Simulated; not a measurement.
# Mg4Cd: one candidate of a structure search, part 3 of 4

Where does this trial cell of Mg4Cd go when cell and atoms are let free, and does the end survive a random kick?

DFT PBE, scalar-relativistic, plane waves, PAW.

## 6. The kicked end on a coarse mesh

The end of the kicked run is made exact in the group found at a tolerance of 0.05 Å and reduced to its primitive cell.

The input, input.yaml:

```yaml
crystal:
  lattice:
    - [2.3733004525, -5.5416576108, 0.0]
    - [2.3733004525, 5.5416576108, 0.0]
    - [0.0, 0.0, 4.6876721817]
  atoms:
    - { symbol: Mg, position: [0.1521290145, 0.8478709855, 0.0] }
    - { symbol: Mg, position: [0.3462950658, 0.6537049342, 0.5] }
    - { symbol: Mg, position: [0.8478709855, 0.1521290145, 0.0] }
    - { symbol: Mg, position: [0.6537049342, 0.3462950658, 0.5] }
    - { symbol: Cd, position: [0.0, 0.0, 0.5] }
basis:
  ecutwfc: 420
kpoints:
  mp_grid: { grid: [4, 4, 4] }
hamiltonian:
  xc: pbe
scf:
  occupations: { method: gaussian, width: 0.1 }
  lower_state_search: "off"
output:
  forces: true
  stress: true
  eigenvalues: true
```

Command:

```console
dft run input.yaml --threads 1 --pin off --max-ram 3072MiB --backend cpu --events-out ev --progress --plain --runs-dir out
```

The program printed, cut to the lines that bear on the results:

```text
Warning: RAYON_NUM_THREADS=1 ignored (pool sized by the plan → 1); use --threads N
[...]
Pseudopotentials: kind: paw
Pseudopotential: Mg, paw, valence charge 10, recommended cutoff 420 eV (normal), Mg.paw
Pseudopotential: Cd, paw, valence charge 20, recommended cutoff 420 eV (normal), Cd.paw
Functional definition: PBE
[...]
Crystal: 5 atoms, lattice volume = 123.305 Å³
[...]
  atom   2  Mg     0.00000000     0.00434218     0.00000000
  atom   3  Mg     0.00000000     0.02449171     0.00000000
  atom   4  Mg     0.00000000    -0.00434218     0.00000000
  atom   5  Cd    -0.00000000     0.00000000     0.00000000
[...]
--- Stress (GPa, compression-positive) ---
       -0.836277       0.000000       0.000000
        0.000000      -0.333947       0.000000
        0.000000       0.000000       0.844647
  P = ⅓ Tr σ = -0.1085 GPa (-1.085 kbar)
--- Band table (eV; the first three rows and the last of 21) ---
[...]
```

Wall time 1.9 s (1 thread of AMD EPYC 9R45 (Zen 5), shared host); peak memory 0.43 GiB.

Read-out: pressure -0.1 GPa, largest force 0.02 eV/Å, gap on this mesh none (metal). The relaxation goes to the converged mesh at once.

(Continued in part 4 of 4.)
